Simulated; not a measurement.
# AlFH3NO: rigid scan of one bond length in Python

Aim: a rigid scan of one bond length, for AlFH3NO, run from a script.

All numbers are computed with an electronic-structure code through its Python package. Level of theory: CAM-B3LYP/def2-SVP.

**1. The structure**

Bond lengths: N1–Al2 1.860 Å, Al2–O3 1.802 Å, Al2–F4 1.735 Å, N1–H5 1.079 Å, N1–H6 1.104 Å, O3–H7 1.008 Å. Angles: N1–Al2–O3 118.8°, N1–Al2–F4 122.5°, O3–Al2–F4 118.7°, Al2–N1–H5 109.2°, Al2–N1–H6 108.3°, H5–N1–H6 102.6°, Al2–O3–H7 107.8°.

No structure file is read: the coordinates are typed or built in the script.

**2. Script**

Input file run_scan.py:

```python
"""Potential curve of AlFH3NO along one bond."""

import dft as az
from ase import Atoms
import numpy as np

BASIS_SET = "def2-SVP"
FUNCTIONAL = "cam_b3lyp"


def main() -> None:
    atoms = Atoms(["N", "Al", "O", "F", "H", "H", "H"], positions=[
        [-0.3503, 1.1887, -0.573],
        [-0.0616, -0.4068, 0.3377],
        [1.5738, -0.7326, 1.0218],
        [-1.2949, -1.6142, 0.5164],
        [-0.7302, 0.9704, -1.5585],
        [-1.1982, 1.7112, -0.0974],
        [2.1226, -1.1848, 0.3073],
    ])
    molecule = az.Crystal.molecule_from_ase(atoms)

    symbols = [site.symbol for site in molecule.cartesian_sites]
    start = np.array([site.position_ang for site in molecule.cartesian_sites])
    axis = (start[0] - start[1]) / np.linalg.norm(start[0] - start[1])
    moving = [0, 4, 5]
    lengths, energies = [1.637, 1.711, 1.785, 1.86, 1.934, 2.008, 2.083, 2.194], []
    for length in lengths:
        xyz = start.copy()
        xyz[moving] += (length - np.linalg.norm(start[0] - start[1])) * axis
        point = az.Crystal.molecule()
        for symbol, place in zip(symbols, xyz):
            point = point.atom(symbol, place.tolist())
        model = (
            point.calculation()
            .basis(gaussian=BASIS_SET)
            .functional(FUNCTIONAL)
        )
        data = model.run(threads=1, backend="cpu").report
        energies.append(data["free_energy_ev"])
        print(f"r = {length:6.3f} A  E = {energies[-1]:.5f} eV  <S^2> = {abs(data['mean_field']['state']['spin_squared']):.3f}")

    # quartic fit about the minimum
    fit = np.polynomial.Polynomial.fit(lengths, np.array(energies) - min(energies), 4).convert()
    roots = [r.real for r in fit.deriv().roots() if abs(r.imag) < 1e-9 and fit.deriv(2)(r.real) > 0]
    r_e = min(roots, key=lambda r: abs(r - lengths[int(np.argmin(energies))]))
    print(f"minimum of the fit at {r_e:.4f} A, force constant {fit.deriv(2)(r_e):.2f} eV/A^2")


if __name__ == "__main__":
    main()
```

**3. The calls as engine input**

The package turns the script's settings into the engine's input (first run):

```yaml
crystal:
  periodic: [false, false, false]
  atoms:
    - { symbol: "N", position_ang: [-0.3157332361229517, 0.9976668452863505, -0.46395964023959846] }
    - { symbol: Al, position_ang: [-0.0616, -0.4068, 0.3377] }
    - { symbol: O, position_ang: [1.5738, -0.7326, 1.0218] }
    - { symbol: F, position_ang: [-1.2949, -1.6142, 0.5164] }
    - { symbol: H, position_ang: [-0.6956332361229516, 0.7793668452863505, -1.4494596402395985] }
    - { symbol: H, position_ang: [-1.1636332361229516, 1.5201668452863504, 0.011640359760401522] }
    - { symbol: H, position_ang: [2.1226, -1.1848, 0.3073] }
basis:
  gaussian:
    orbitals: def2-SVP
hamiltonian:
  xc: cam_b3lyp
```

**4. Launch**

On the command line:

```bash
python run_scan.py
```

The program printed:

```text
r =  1.637 A  E = -12893.94751 eV  <S^2> = 0.000
r =  1.711 A  E = -12894.23413 eV  <S^2> = 0.000
r =  1.785 A  E = -12894.33206 eV  <S^2> = 0.000
r =  1.860 A  E = -12894.29448 eV  <S^2> = 0.000
r =  1.934 A  E = -12894.16265 eV  <S^2> = 0.000
r =  2.008 A  E = -12893.96605 eV  <S^2> = 0.000
r =  2.083 A  E = -12893.72266 eV  <S^2> = 0.000
r =  2.194 A  E = -12893.31463 eV  <S^2> = 0.000
minimum of the fit at 1.7986 A, force constant 23.23 eV/A^2
```

Wall time 17 s (1 thread of Arm Neoverse V1, shared host); peak memory 0.21 GiB.

**5. What changed from run to run**

The engine's inputs for some of the other runs:

Run 2, against run 1:

```diff
@@ -4 +4 @@
-    - { symbol: "N", position_ang: [-0.3157332361229517, 0.9976668452863505, -0.46395964023959846] }
+    - { symbol: "N", position_ang: [-0.3272212382445756, 1.0611552671258069, -0.5001983777947178] }
@@ -8,2 +8,2 @@
-    - { symbol: H, position_ang: [-0.6956332361229516, 0.7793668452863505, -1.4494596402395985] }
-    - { symbol: H, position_ang: [-1.1636332361229516, 1.5201668452863504, 0.011640359760401522] }
+    - { symbol: H, position_ang: [-0.7071212382445756, 0.8428552671258068, -1.4856983777947177] }
+    - { symbol: H, position_ang: [-1.1751212382445755, 1.5836552671258068, -0.024598377794717796] }
```

Run 5, against run 1:

```diff
@@ -4 +4 @@
-    - { symbol: "N", position_ang: [-0.3157332361229517, 0.9976668452863505, -0.46395964023959846] }
+    - { symbol: "N", position_ang: [-0.3618404878813613, 1.2524784842906547, -0.6094043031297394] }
@@ -8,2 +8,2 @@
-    - { symbol: H, position_ang: [-0.6956332361229516, 0.7793668452863505, -1.4494596402395985] }
-    - { symbol: H, position_ang: [-1.1636332361229516, 1.5201668452863504, 0.011640359760401522] }
+    - { symbol: H, position_ang: [-0.7417404878813613, 1.0341784842906547, -1.5949043031297394] }
+    - { symbol: H, position_ang: [-1.2097404878813613, 1.7749784842906546, -0.1338043031297394] }
```

Run 6, against run 1:

```diff
@@ -4 +4 @@
-    - { symbol: "N", position_ang: [-0.3157332361229517, 0.9976668452863505, -0.46395964023959846] }
+    - { symbol: "N", position_ang: [-0.3733284900029853, 1.3159669061301111, -0.6456430406848587] }
@@ -8,2 +8,2 @@
-    - { symbol: H, position_ang: [-0.6956332361229516, 0.7793668452863505, -1.4494596402395985] }
-    - { symbol: H, position_ang: [-1.1636332361229516, 1.5201668452863504, 0.011640359760401522] }
+    - { symbol: H, position_ang: [-0.7532284900029853, 1.097666906130111, -1.6311430406848588] }
+    - { symbol: H, position_ang: [-1.2212284900029853, 1.838466906130111, -0.1700430406848587] }
```

**6. Run by run**

The 8 runs, in the order started:

| run | distance (Å) | energy from run 3 (eV) | SCF cycles | CPU time (s) |
| --- | --- | --- | --- | --- |
| 1 | 1.64 | 0.3845 | 16 | 1.9 |
| 2 | 1.71 | 0.0979 | 17 | 1.9 |
| 3 | 1.78 | 0.0000 | 17 | 1.9 |
| 4 | 1.86 | 0.0376 | 18 | 2 |
| 5 | 1.93 | 0.1694 | 18 | 2 |
| 6 | 2.01 | 0.3660 | 18 | 2 |
| 7 | 2.08 | 0.6094 | 18 | 2 |
| 8 | 2.19 | 1.0174 | 18 | 2 |

**7. Summary of results**

| quantity | value |
| --- | --- |
| bond length at the fit's minimum | 1.7986 Å |
| runs compared | 8 |
| range of energy | 1.017 eV |
| lowest point, distance (Å) | 1.78 |

The curve has its lowest point inside the range, at 1.78. The ends stand 0.385 and 1.02 eV above it. The distance scanned is the script's pair 1, 0. Notes:
- The rest of the molecule is held rigid at a force-field or estimated start geometry, and the basis set is modest; single-reference methods fail as a bond breaks.
- The orbitals are restricted, so S² is zero by construction.
